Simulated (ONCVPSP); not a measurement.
**An ONCV potential for germanium, from input to tests**

Aim: build the potential from the settings below, then test how well it stands in for the atom: other configurations, scattering, ghost states and the plane-wave cutoff that it needs.

Program: ONCVPSP 4.0.1. Reference atom: PBE, scalar-relativistic, spherical and spin-unpolarised. All values are calculated.

15 further runs of the same task are left out: 4 that didn't finish, 11 set aside as unsound or not needed.

## (1) The atom and the settings

The settings as typed:

```
element                 : germanium (Ge, Z = 32)
type                    : optimised norm-conserving Vanderbilt (ONCV)
frozen core             : [Ne]
valence charge          : 22
reference configuration : 3s2 3p6 3d10 4s2 4p2
partial waves           : 3s+4s: rc 0.90 bohr, ncon 5, nbas 10, qcut 14 1/bohr, 2 projectors; 3p+4p: rc 1.20 bohr, ncon 4, nbas 7, qcut 11 1/bohr, 3 projectors, debl 2.2 Ha; 3d: rc 1.20 bohr, ncon 3, nbas 7, qcut 12.5 1/bohr, 2 projectors, debl 2.4 Ha
local potential         : polynomial inside 0.55 bohr (lpopt 5, dvloc0 2 Ha)
core correction         : Teter function, fcfact 5.25, rcfact 1.75
```

The outer shells as boxes (Hund's rule for the drawing; the calculation is spin-unpolarised):

```
[Ne] core
3s [↑↓]
3p [↑↓][↑↓][↑↓]
3d [↑↓][↑↓][↑↓][↑↓][↑↓]
4s [↑↓]
4p [↑ ][↑ ][  ]
```

The nodes and maxima of the atom's own shells, from an earlier all-electron run, set the scale for the radii.

All-electron outer shells of the reference configuration (PBE, scalar-relativistic, ld1.x):

```tsv
shell	level (eV)	outermost node (bohr)	outermost maximum (bohr)
2s	-1371.79	0.06	0.18
2p	-1198.71	–	0.14
3s	-168.49	0.26	0.54
3p	-115.62	0.23	0.54
3d	-29.31	–	0.50
4s	-11.73	0.77	1.75
4p	-3.90	0.82	2.22
```

## (2) The generation run

Contents of Ge.dat:

```
# ATOM AND REFERENCE CONFIGURATION
# atsym  z   nc   nv     iexc    psfile
  Ge 32.00    3    5        4      upf
#
#   n    l    f
    1    0    2.00
    2    0    2.00
    2    1    6.00
    3    0    2.00
    3    1    6.00
    3    2   10.00
    4    0    2.00
    4    1    2.00
#
# PSEUDOPOTENTIAL AND OPTIMIZATION
# lmax
    2
#
#   l,   rc,      ep,       ncon, nbas, qcut
    0    0.90    0.00    5   10   14.00
    1    1.20    0.00    4    7   11.00
    2    1.20    0.00    3    7   12.50
#
# LOCAL POTENTIAL
# lloc, lpopt,  rc(5),   dvloc0
    4    5    0.55    2.00
#
# VANDERBILT-KLEINMAN-BYLANDER PROJECTORs
# l, nproj, debl
    0    2    1.60
    1    3    2.20
    2    2    2.40
#
# MODEL CORE CHARGE
# icmod, fcfact, rcfact
    3    5.25    1.75
#
# LOG DERIVATIVE ANALYSIS
# epsh1, epsh2, depsh
   -8.00    5.00    0.04
#
# OUTPUT GRID
# rlmax, drl
    6.00    0.01
#
# TEST CONFIGURATIONS
# ncnf
    4
# nvcnf
#   n    l    f
    5
    3    0    2.00
    3    1    6.00
    3    2   10.00
    4    0    2.00
    4    1    1.00
#
    5
    3    0    2.00
    3    1    6.00
    3    2   10.00
    4    0    2.00
    4    1    0.00
#
    5
    3    0    2.00
    3    1    6.00
    3    2   10.00
    4    0    1.00
    4    1    0.00
#
    5
    3    0    2.00
    3    1    6.00
    3    2   10.00
    4    0    0.00
    4    1    4.00
#
```

Launch:

```console
$ oncvpsp.x < Ge.dat > Ge.out
```

Output in Ge.out (without the consistency checks and plot data):

```text
ONCVPSP  (Optimized Norm-Conservinng Vanderbilt PSeudopotential)
scalar-relativistic version 4.0.1

#   n    l    f        energy (Ha)
    1    0    2.00    -4.0281571E+02
    2    0    2.00    -5.0412488E+01
    2    1    6.00    -4.4051811E+01
    3    0    2.00    -6.1919266E+00
    3    1    6.00    -4.2489733E+00
    3    2   10.00    -1.0771536E+00
    4    0    2.00    -4.3112376E-01
    4    1    2.00    -1.4315416E-01

Reference configufation results
  iterations    25
  all-electron total energy (Ha)   -2.09883316D+03

Begin loop to  construct optimized pseudo wave functions
and semi-local pseudopoentials for all angular momenta

Calculating optimized projector #   1

 for l=   0

    Fraction of norm inside rc  0.882024
    Optimizing pswf for qcut=  14.00 a_B^-1,  ecut=  98.02 Ha
    Residual kinetic energy error=  2.50D-05 Ha

    Energy error per electron        Cutoff
         Ha          eV             Ha
         0.01000     0.27211       63.70
         0.00100     0.02721       78.14
         0.00010     0.00272       90.07
         0.00001     0.00027      178.66

Calculating optimized projector #   2

 for l=   0

    Fraction of norm inside rc  0.037960
    Optimizing pswf for qcut=  14.00 a_B^-1,  ecut=  98.02 Ha
    Residual kinetic energy error=  6.09D-06 Ha

    Energy error per electron        Cutoff
         Ha          eV             Ha
         0.01000     0.27211       48.66
         0.00100     0.02721       68.74
         0.00010     0.00272       83.44
         0.00001     0.00027       95.47

   Wellstate for l =  1  n =  5
     eigenvalue =   2.0568
     asymptotic potential =   2.5568
     half-point radius =  2.6539

Calculating optimized projector #   1

 for l=   1

    Fraction of norm inside rc  0.964727
    Optimizing pswf for qcut=  10.99 a_B^-1,  ecut=  60.43 Ha
    Residual kinetic energy error=  1.48D-05 Ha

    Energy error per electron        Cutoff
         Ha          eV             Ha
         0.01000     0.27211       40.50
         0.00100     0.02721       48.66
         0.00010     0.00272       55.07
         0.00001     0.00027       67.29

Calculating optimized projector #   2

 for l=   1

    Fraction of norm inside rc  0.035639
    Optimizing pswf for qcut=  10.99 a_B^-1,  ecut=  60.43 Ha
    Residual kinetic energy error=  3.87D-06 Ha

    Energy error per electron        Cutoff
         Ha          eV             Ha
         0.01000     0.27211       29.52
         0.00100     0.02721       41.01
         0.00010     0.00272       50.50
         0.00001     0.00027       57.50

Calculating optimized projector #   3

 for l=   1

    Fraction of norm inside rc  0.085596
    Optimizing pswf for qcut=  10.99 a_B^-1,  ecut=  60.43 Ha
    Residual kinetic energy error=  1.64D-05 Ha

    Energy error per electron        Cutoff
         Ha          eV             Ha
         0.01000     0.27211       35.37
         0.00100     0.02721       46.13
         0.00010     0.00272       54.88
         0.00001     0.00027       62.73

   Wellstate for l =  2  n =  5
     eigenvalue =   1.3228
     asymptotic potential =   1.8228
     half-point radius =  4.2079

Calculating optimized projector #   1

 for l=   2

    Fraction of norm inside rc  0.885827
    Optimizing pswf for qcut=  12.49 a_B^-1,  ecut=  78.00 Ha
    Residual kinetic energy error=  1.51D-05 Ha

    Energy error per electron        Cutoff
         Ha          eV             Ha
         0.01000     0.27211       56.64
         0.00100     0.02721       65.41
         0.00010     0.00272       71.94
         0.00001     0.00027       95.19

Calculating optimized projector #   2

 for l=   2

    Fraction of norm inside rc  0.040620
    Optimizing pswf for qcut=  12.49 a_B^-1,  ecut=  78.00 Ha
    Residual kinetic energy error=  9.82D-06 Ha

    Energy error per electron        Cutoff
         Ha          eV             Ha
         0.01000     0.27211       50.14
         0.00100     0.02721       61.82
         0.00010     0.00272       70.27
         0.00001     0.00027       77.94

Construct Vanderbilt / Kleinmman-Bylander projectors

B matrix Hermiticity error, ll=   0
   1   2    1.0500E-03

  Orthonormal projector coefficients  3.9953E+01  4.9657E+00

B matrix Hermiticity error, ll=   1
   1   2    4.6080E-04
   1   3   -9.7503E-04
   2   3    8.8473E-05

  Orthonormal projector coefficients  1.2991E+01 -1.1604E+01 -1.5611E+00

B matrix Hermiticity error, ll=   2
   1   2   -2.6295E-04

  Orthonormal projector coefficients -7.7878E+00 -5.8777E+00

Model core correction analysis
  based on d2Exc/dn_idn_j

d2excae - all-electron derivatives

   -4.648929D-02   -4.352233D-02   -3.467127D-02   -2.695148D-03
   -1.221548D-03
   -4.352246D-02   -4.229307D-02   -3.426793D-02   -3.107600D-03
   -1.380043D-03
   -3.467157D-02   -3.426811D-02   -3.327379D-02   -5.844769D-03
   -2.590945D-03
   -2.695004D-03   -3.107385D-03   -5.844301D-03   -3.187473D-02
   -2.444178D-02
   -1.221536D-03   -1.380006D-03   -2.590760D-03   -2.444037D-02
   -2.623767D-02

d2excps - pseudofunction derivatives with no core correction

   -4.812976D-02   -4.549702D-02   -3.631266D-02   -3.166192D-03
   -1.481428D-03
   -4.549711D-02   -4.341546D-02   -3.589022D-02   -3.477774D-03
   -1.543317D-03
   -3.631286D-02   -3.589031D-02   -3.402167D-02   -5.672173D-03
   -2.525882D-03
   -3.166034D-03   -3.477588D-03   -5.671702D-03   -3.186181D-02
   -2.444672D-02
   -1.481430D-03   -1.543293D-03   -2.525696D-03   -2.444532D-02
   -2.624061D-02

rms 2nd derivative error    9.784623E-04

rmatch, rhocmatch    0.3229   90.3351

Teter function model core charge with specified parameters

d2excps - pseudofunction derivatives with core correction

   -3.857101D-02   -3.724113D-02   -3.279780D-02   -2.367162D-03
   -1.092573D-03
   -3.724116D-02   -3.626818D-02   -3.271400D-02   -2.791268D-03
   -1.208920D-03
   -3.279781D-02   -3.271398D-02   -3.239606D-02   -5.380738D-03
   -2.377684D-03
   -2.367005D-03   -2.791044D-03   -5.380264D-03   -3.179561D-02
   -2.441472D-02
   -1.092552D-03   -1.208878D-03   -2.377496D-03   -2.441332D-02
   -2.622514D-02

rms 2nd derivative error    2.768137E-03

Pseudoatom total energy -284.312972

Diagnostic tests using Vanderbilt-Kleinman-Bylander pseudopotentials
  1 or more projectors used as specified by nproj input data

   l    rcore       rmatch      e in        delta e   norm test  slope test

   0   0.9034803   0.9309119  -6.1919266  -0.0000033   1.0002957   1.0003034
   0   0.9034803   0.9309119  -0.4311238   0.0000277   1.0001267   1.0001056

   1   1.2039869   1.2405425  -4.2489733  -0.0000760   1.0002923   1.0002714
   1   1.2039869   1.2405425  -0.1431542  -0.0000028   0.9999756   1.0000639
   1   1.2039869   1.2405425   2.0568458  -0.0002698   1.0003222   1.0003222

   2   1.2039869   1.2405425  -1.0771536  -0.0000633   1.0001571   1.0001518
   2   1.2039869   1.2405425   1.3228464  -0.0000390   1.0003881   1.0003881

 Testing for bound ghosts
   n   l    E NL Schr. Eq   E Basis Diag.   E Cutoff

   1   0       -6.191930       -6.191905    549.35
   2   0       -0.431096       -0.058298    549.35

   2   1       -4.249049       -4.249044    210.18
   3   1       -0.143157        0.044866    210.18

   3   2       -1.077217       -1.076709    178.63

 Testing for highly-localized positive-energy ghosts
       l    <radius>/rc     E Basis Diag.   E Cutoff

       0        0.798717       29.163570    549.35  WARNING - GHOST(+)

Test configuration 0

   n   l     f        eae           eps        diff
   1   0  2.0000 -402.81570560
   2   0  2.0000  -50.41248757
   2   1  6.0000  -44.05181077
   3   0  2.0000   -6.19192659   -6.19192986   -3.27D-06
   3   1  6.0000   -4.24897334   -4.24904930   -7.60D-05
   3   2 10.0000   -1.07715362   -1.07721692   -6.33D-05
   4   0  2.0000   -0.43112376   -0.43109605    2.77D-05
   4   1  2.0000   -0.14315416   -0.14315697   -2.81D-06

    Total energies and differences
      AE_ref= -2.09883316D+03  AE_tst= -2.09883316D+03  dif=  0.00D+00
      PS_ref= -2.84312972D+02  PS_tst= -2.84312972D+02  dif= -6.48D-12
      PSP excitation error=  6.48D-12

Test configuration 1

   n   l     f        eae           eps        diff
   1   0  2.0000 -403.15060002
   2   0  2.0000  -50.74465659
   2   1  6.0000  -44.38432619
   3   0  2.0000   -6.52362329   -6.52383834   -2.15D-04
   3   1  6.0000   -4.58069972   -4.58093163   -2.32D-04
   3   2 10.0000   -1.40818962   -1.40838543   -1.96D-04
   4   0  2.0000   -0.72980429   -0.72977667    2.76D-05
   4   1  1.0000   -0.41315242   -0.41315896   -6.54D-06

    Total energies and differences
      AE_ref= -2.09883316D+03  AE_tst= -2.09855959D+03  dif=  2.74D-01
      PS_ref= -2.84312972D+02  PS_tst= -2.84039360D+02  dif=  2.74D-01
      PSP excitation error= -4.19D-05

Test configuration 2

   n   l     f        eae           eps        diff
   1   0  2.0000 -403.55957955
   2   0  2.0000  -51.14734444
   2   1  6.0000  -44.78776752
   3   0  2.0000   -6.92516083   -6.92589344   -7.33D-04
   3   1  6.0000   -4.98220147   -4.98282150   -6.20D-04
   3   2 10.0000   -1.80786425   -1.80838487   -5.21D-04
   4   0  2.0000   -1.07491036   -1.07489107    1.93D-05

    Total energies and differences
      AE_ref= -2.09883316D+03  AE_tst= -2.09799220D+03  dif=  8.41D-01
      PS_ref= -2.84312972D+02  PS_tst= -2.83471890D+02  dif=  8.41D-01
      PSP excitation error= -1.29D-04

Test configuration 3

   n   l     f        eae           eps        diff
   1   0  2.0000 -404.08879965
   2   0  2.0000  -51.66384468
   2   1  6.0000  -45.30535013
   3   0  2.0000   -7.44173834   -7.44382415   -2.09D-03
   3   1  6.0000   -5.49827965   -5.50001859   -1.74D-03
   3   2 10.0000   -2.31871468   -2.32037045   -1.66D-03
   4   0  1.0000   -1.48670540   -1.48674984   -4.44D-05

    Total energies and differences
      AE_ref= -2.09883316D+03  AE_tst= -2.09671363D+03  dif=  2.12D+00
      PS_ref= -2.84312972D+02  PS_tst= -2.82193173D+02  dif=  2.12D+00
      PSP excitation error= -2.76D-04

Test configuration 4

   n   l     f        eae           eps        diff
   1   0  2.0000 -402.94436209
   2   0  2.0000  -50.53585228
   2   1  6.0000  -44.17516320
   3   0  2.0000   -6.31937555   -6.32009507   -7.20D-04
   3   1  6.0000   -4.37602391   -4.37676953   -7.46D-04
   3   2 10.0000   -1.20052774   -1.20155162   -1.02D-03
   4   1  4.0000   -0.19132028   -0.19131700    3.28D-06

    Total energies and differences
      AE_ref= -2.09883316D+03  AE_tst= -2.09823798D+03  dif=  5.95D-01
      PS_ref= -2.84312972D+02  PS_tst= -2.83717808D+02  dif=  5.95D-01
      PSP excitation error=  1.65D-05
```

It took 4.8 s on 1 thread of Intel Xeon Platinum 8488C, shared host.

All-electron and pseudo partial waves u(r) = r·R(r), from the program's wave files:

| r (bohr) | 3s AE | 3s PS |
| --- | --- | --- |
| 0.060 | 0.0121 | 0.1090 |
| 0.120 | -0.6987 | 0.2398 |
| 0.180 | -0.6497 | 0.4051 |
| 0.240 | -0.1613 | 0.6036 |
| 0.300 | 0.4100 | 0.8202 |
| 0.360 | 0.8824 | 1.0300 |
| 0.420 | 1.1994 | 1.2049 |
| 0.480 | 1.3667 | 1.3223 |
| 0.540 | 1.4169 | 1.3727 |
| 0.600 | 1.3848 | 1.3582 |
| 0.660 | 1.3001 | 1.2893 |
| 0.720 | 1.1866 | 1.1838 |
| 0.780 | 1.0604 | 1.0599 |
| 0.840 | 0.9328 | 0.9325 |
| 0.900 | 0.8104 | 0.8102 |
| 0.960 | 0.6972 | 0.6970 |
| 1.020 | 0.5951 | 0.5950 |
| 1.080 | 0.5047 | 0.5046 |
| 1.140 | 0.4258 | 0.4257 |
| 1.200 | 0.3576 | 0.3574 |
| 1.260 | 0.2991 | 0.2990 |
| 1.320 | 0.2495 | 0.2494 |
| 1.380 | 0.2075 | 0.2074 |
| 1.440 | 0.1721 | 0.1720 |
| 1.500 | 0.1425 | 0.1425 |
| 1.560 | 0.1178 | 0.1178 |

Densities times 4π (e/bohr³); a dash where the program caps the true core:

| r (bohr) | pseudo valence | true core | model core |
| --- | --- | --- | --- |
| 0.060 | 10.15 | – | 457.6 |
| 0.180 | 37.59 | – | 343 |
| 0.300 | 81.98 | 141.7 | 189.5 |
| 0.420 | 111.2 | 12.92 | 74.05 |
| 0.540 | 102.1 | 1.103 | 18.86 |
| 0.660 | 68.56 | 0.09088 | 2.539 |
| 0.780 | 36.83 | 0.007579 | 0.08457 |
| 0.900 | 17.84 | 0.0006317 | 0.007217 |
| 1.020 | 8.886 | 5.351e-05 | 0.004424 |
| 1.140 | 4.925 | 4.636e-06 | 2.184e-05 |
| 1.260 | 3.023 | 4.2e-07 | 0.0004207 |
| 1.380 | 2.012 | 0 | 2.134e-05 |
| 1.500 | 1.438 | 0 | 4.249e-05 |

## (3) Transferability, from the output's test configurations

The tests as a table, with energies relative to 3s2 3p6 3d10 4s2 4p2.

| valence configuration | charge | ΔE all-electron (eV) | error AE − PS (meV) |
| --- | --- | --- | --- |
| 3s2 3p6 3d10 4s2 4p1 | +1 | 7.444 | -1.1 |
| 3s2 3p6 3d10 4s2 4p0 | +2 | 22.883 | -3.5 |
| 3s2 3p6 3d10 4s1 4p0 | +3 | 57.675 | -7.5 |
| 3s2 3p6 3d10 4s0 4p4 | 0 | 16.196 | +0.4 |

## (4) Logarithmic derivatives

Taken from the files of the generation run. The phase is arctan(r·R′/R) of the radial function R, unwrapped, with energies in Ha. A pole is an energy at which the radial function vanishes at the test radius. The pseudo phase is shifted by a multiple of π to meet the all-electron one at the reference energy. Levels narrower than the energy grid can be missing from the poles. The last column is the largest difference on the grid between −0.5 and +0.5 Ha.

| channel | radius (bohr) | reference (Ha) | poles AE | poles PS | window around the reference with phases within 0.05 rad (Ha) | largest difference near zero (rad) |
| --- | --- | --- | --- | --- | --- | --- |
| s | 0.91 | -0.43 | -3.90 | -3.90 | the whole range | 0.000 |
| p | 1.22 | -0.14 | -3.78 | -3.78 | the whole range | 0.000 |
| d | 1.22 | -1.08 | -0.40 | -0.40 | the whole range | 0.000 |

Phases (rad) along the scan:

| E (Ha) | p AE | p PS | s AE | s PS |
| --- | --- | --- | --- | --- |
| -7.96 | 1.242 | 1.242 | -0.434 | -0.434 |
| -7.24 | 1.199 | 1.199 | -0.910 | -0.910 |
| -6.52 | 1.127 | 1.127 | -1.189 | -1.189 |
| -5.80 | 0.975 | 0.975 | -1.352 | -1.352 |
| -5.08 | 0.380 | 0.380 | -1.458 | -1.458 |
| -4.36 | -1.220 | -1.220 | -1.532 | -1.532 |
| -3.64 | -1.612 | -1.612 | -1.590 | -1.590 |
| -2.92 | -1.753 | -1.753 | -1.638 | -1.638 |
| -2.20 | -1.848 | -1.848 | -1.680 | -1.680 |
| -1.48 | -1.940 | -1.940 | -1.719 | -1.719 |
| -0.76 | -2.052 | -2.052 | -1.757 | -1.757 |
| -0.04 | -2.213 | -2.213 | -1.796 | -1.796 |
| 0.68 | -2.475 | -2.475 | -1.838 | -1.838 |
| 1.40 | -2.919 | -2.919 | -1.886 | -1.886 |
| 2.12 | -3.492 | -3.492 | -1.941 | -1.941 |
| 2.84 | -3.933 | -3.934 | -2.008 | -2.009 |
| 3.56 | -4.191 | -4.191 | -2.094 | -2.094 |
| 4.28 | -4.344 | -4.344 | -2.207 | -2.208 |
| 5.00 | -4.442 | -4.442 | -2.364 | -2.365 |

## (5) Plane-wave cutoff and ghosts

Read off the output, the cutoffs (Ha) at which the residual kinetic energy of the hardest occupied pseudo-wave falls to 1 and 0.1 mHa per electron: 78 Ha and 90 Ha.

The program's own ghost test: no bound ghost flagged; GHOST(+) flagged for s at 793.6 eV.

Cutoff (Ha) at which the first wave of each channel reaches a given error (Ha per electron):

| error | s | p | d |
| --- | --- | --- | --- |
| 1.0e-02 | 63.7 | 40.5 | 56.6 |
| 3.2e-03 | 71.7 | 44.9 | 61.6 |
| 1.0e-03 | 78.1 | 48.7 | 65.4 |
| 3.2e-04 | 84.7 | 52.2 | 68.7 |
| 1.0e-04 | 90.1 | 55.1 | 71.9 |
| 3.2e-05 | 96.6 | 58.3 | 75.6 |
| 1.0e-05 | 178.7 | 67.3 | 95.2 |

## (6) Summary of results

| quantity | value |
| --- | --- |
| cutoffs for 1 and 0.1 mHa per electron, occupied waves | 78 Ha and 90 Ha |
| bound ghosts | none found |
| GHOST(+) flags | s at 794 eV |
| largest test error (AE − PS) | -7.5 meV, for 3s2 3p6 3d10 4s1 4p0 |
| largest phase difference near zero energy, channels read | 0.000 rad |
| rms error of d²Exc/dn², without and with the model core | 0.98 and 2.77 mHa |

In words: The worst unpolarised test, 3s2 3p6 3d10 4s1 4p0, is off by 7.5 meV on 57.7 eV; by total energies transferability rates as good. The potential is very hard: the looser tolerance needs 78 Ha. It is free of bound ghosts as far as tested. Near zero energy the phases of the channels with partial waves agree within 0.001 rad. The program also flags highly localised states, GHOST(+) (s). All of this concerns the isolated atom, not yet a solid.
